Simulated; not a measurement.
# CH5BIN: rigid scan of one bond length

How does the energy of CH5BIN change as one bond is stretched? The task is a rigid scan of one bond length, for CH5BIN.

All numbers are computed with an electronic-structure code, driven from Python. Level of theory: CAM-B3LYP/def2-SVP.

## 1. Starting point

Bond lengths: N1–B2 1.455 Å, B2–C3 1.593 Å, C3–I4 2.036 Å, N1–H5 1.067 Å, N1–H6 1.090 Å, B2–H7 1.212 Å, C3–H8 1.124 Å, C3–H9 1.098 Å. Angles: N1–B2–C3 120.4°, N1–B2–H7 119.7°, C3–B2–H7 119.9°, B2–N1–H5 110.9°, B2–N1–H6 110.0°, H5–N1–H6 104.1°, B2–C3–I4 114.2°, B2–C3–H8 106.6°, B2–C3–H9 107.8°, I4–C3–H8 112.7°, I4–C3–H9 111.1°, H8–C3–H9 103.8°.

The script holds or builds the structure itself.

## 2. The code

The input, run_scan.py:

```python
import dft as az
from ase import Atoms
import matplotlib.pyplot as plt
import numpy as np


def main() -> None:
    atoms = Atoms(["N", "B", "C", "I", "H", "H", "H", "H", "H"], positions=[
        (-0.5571, 1.2241, -0.5008),
        (0.4456, 0.3448, 0.0821),
        (0.1269, -1.1982, 0.3158),
        (-1.7413, -1.762, -0.2656),
        (-0.1878, 1.6855, -1.3896),
        (-0.7543, 2.0601, 0.17),
        (1.5358, 0.7874, 0.3747),
        (0.3246, -1.4052, 1.4024),
        (0.8961, -1.7829, -0.2062),
    ])
    system = az.Crystal.molecule_from_ase(atoms)

    symbols = [site.symbol for site in system.cartesian_sites]
    start = np.array([site.position_ang for site in system.cartesian_sites])
    axis = (start[0] - start[1]) / np.linalg.norm(start[0] - start[1])
    moving = [0, 4, 5]
    lengths, energies = [1.24, 1.34, 1.46, 1.6, 1.82, 2.18, 2.62, 3.2], []
    for length in lengths:
        xyz = start.copy()
        xyz[moving] += (length - np.linalg.norm(start[0] - start[1])) * axis
        point = az.Crystal.molecule()
        for symbol, place in zip(symbols, xyz):
            point = point.atom(symbol, place.tolist())
        model = (
            point.calculation()
            .basis(gaussian="def2-SVP")
            .functional("CAM-B3LYP")
        )
        rep = model.run(threads=1).report
        energies.append(rep["free_energy_ev"])
        print(f"r = {length:6.3f} A  E = {energies[-1]:.5f} eV  <S^2> = {abs(rep['mean_field']['state']['spin_squared']):.3f}")

    print("energy above the lowest point (eV):", [round(e - min(energies), 3) for e in energies])
    plt.figure(figsize=(4.5, 3))
    plt.plot(lengths, np.array(energies) - min(energies), "o-")
    plt.xlabel("bond length (A)")
    plt.ylabel("E - E(min) (eV)")
    plt.tight_layout()
    plt.savefig("scan.png", dpi=100)


if __name__ == "__main__":
    main()
```

## 3. The input behind the calls

The engine receives this input (first run):

```yaml
crystal:
  periodic: [false, false, false]
  atoms:
    - { symbol: "N", position_ang: [-0.4086677809626368, 1.093934995313101, -0.41451183756170434] }
    - { symbol: B, position_ang: [0.4456, 0.3448, 0.0821] }
    - { symbol: C, position_ang: [0.1269, -1.1982, 0.3158] }
    - { symbol: I, position_ang: [-1.7413, -1.762, -0.2656] }
    - { symbol: H, position_ang: [-0.03936778096263671, 1.555334995313101, -1.3033118375617043] }
    - { symbol: H, position_ang: [-0.6058677809626367, 1.9299349953131009, 0.25628816243829566] }
    - { symbol: H, position_ang: [1.5358, 0.7874, 0.3747] }
    - { symbol: H, position_ang: [0.3246, -1.4052, 1.4024] }
    - { symbol: H, position_ang: [0.8961, -1.7829, -0.2062] }
basis:
  gaussian:
    orbitals: def2-SVP
hamiltonian:
  xc: cam_b3lyp
```

## 4. Launch

Run with:

```sh
python run_scan.py
```

Standard output:

```text
r =  1.240 A  E = -11379.88939 eV  <S^2> = 0.000
r =  1.340 A  E = -11380.79502 eV  <S^2> = 0.000
r =  1.460 A  E = -11381.08197 eV  <S^2> = 0.000
r =  1.600 A  E = -11380.82316 eV  <S^2> = 0.000
r =  1.820 A  E = -11379.88291 eV  <S^2> = 0.000
r =  2.180 A  E = -11378.13399 eV  <S^2> = 0.000
r =  2.620 A  E = -11376.40129 eV  <S^2> = 0.000
r =  3.200 A  E = -11374.89343 eV  <S^2> = 0.000
energy above the lowest point (eV): [1.193, 0.287, 0.0, 0.259, 1.199, 2.948, 4.681, 6.189]
```

It took 30 s on 1 thread of Arm Neoverse V2, shared host; peak memory 0.31 GiB.

## 5. What changed from run to run

The engine's inputs for some of the other runs:

Run 2, against run 1:

```diff
@@ -4 +4 @@
-    - { symbol: "N", position_ang: [-0.4086677809626368, 1.093934995313101, -0.41451183756170434] }
+    - { symbol: "N", position_ang: [-0.4775603439434946, 1.1543491078383512, -0.4545611793005515] }
@@ -8,2 +8,2 @@
-    - { symbol: H, position_ang: [-0.03936778096263671, 1.555334995313101, -1.3033118375617043] }
-    - { symbol: H, position_ang: [-0.6058677809626367, 1.9299349953131009, 0.25628816243829566] }
+    - { symbol: H, position_ang: [-0.10826034394349456, 1.6157491078383512, -1.3433611793005515] }
+    - { symbol: H, position_ang: [-0.6747603439434945, 1.990349107838351, 0.21623882069944853] }
```

Run 5, against run 1:

```diff
@@ -4 +4 @@
-    - { symbol: "N", position_ang: [-0.4086677809626368, 1.093934995313101, -0.41451183756170434] }
+    - { symbol: "N", position_ang: [-0.808244646251612, 1.4443368479595515, -0.6467980196470177] }
@@ -8,2 +8,2 @@
-    - { symbol: H, position_ang: [-0.03936778096263671, 1.555334995313101, -1.3033118375617043] }
-    - { symbol: H, position_ang: [-0.6058677809626367, 1.9299349953131009, 0.25628816243829566] }
+    - { symbol: H, position_ang: [-0.438944646251612, 1.9057368479595516, -1.5355980196470176] }
+    - { symbol: H, position_ang: [-1.005444646251612, 2.2803368479595516, 0.024001980352982344] }
```

Run 6, against run 1:

```diff
@@ -4 +4 @@
-    - { symbol: "N", position_ang: [-0.4086677809626368, 1.093934995313101, -0.41451183756170434] }
+    - { symbol: "N", position_ang: [-1.0562578729827001, 1.6618276530504519, -0.7909756499068674] }
@@ -8,2 +8,2 @@
-    - { symbol: H, position_ang: [-0.03936778096263671, 1.555334995313101, -1.3033118375617043] }
-    - { symbol: H, position_ang: [-0.6058677809626367, 1.9299349953131009, 0.25628816243829566] }
+    - { symbol: H, position_ang: [-0.6869578729827001, 2.123227653050452, -1.6797756499068672] }
+    - { symbol: H, position_ang: [-1.2534578729827, 2.497827653050452, -0.12017564990686733] }
```

## 6. Run by run

One row for each of the 8 runs:

```
run  distance (Å)  energy from run 3 (eV)  SCF cycles  CPU time (s)
  1          1.24                  1.1926          18           3.7
  2          1.34                  0.2869          18           3.7
  3          1.46                  0.0000          17           3.5
  4          1.60                  0.2588          16           3.4
  5          1.82                  1.1991          17           3.4
  6          2.18                  2.9480          21           3.7
  7          2.62                  4.6807          21           3.5
  8          3.20                  6.1885          23           3.5
```

## 7. What came out

| quantity | value |
| --- | --- |
| runs compared | 8 |
| range of energy | 6.189 eV |
| lowest point, distance (Å) | 1.46 |

The curve has its lowest point inside the range, at 1.46. The ends stand 1.19 and 6.19 eV above it. The distance scanned is the script's pair 1, 0. Reading the output:
- The rest of the molecule is held rigid at a force-field or estimated start geometry, and the basis set is modest; single-reference methods fail as a bond breaks.
- def2 sets replace the cores of elements past krypton by effective core potentials.
- The orbitals are restricted, so S² is zero by construction.
- Toward dissociation an unrestricted state lies under the restricted one, by 1 to 2 eV or more.
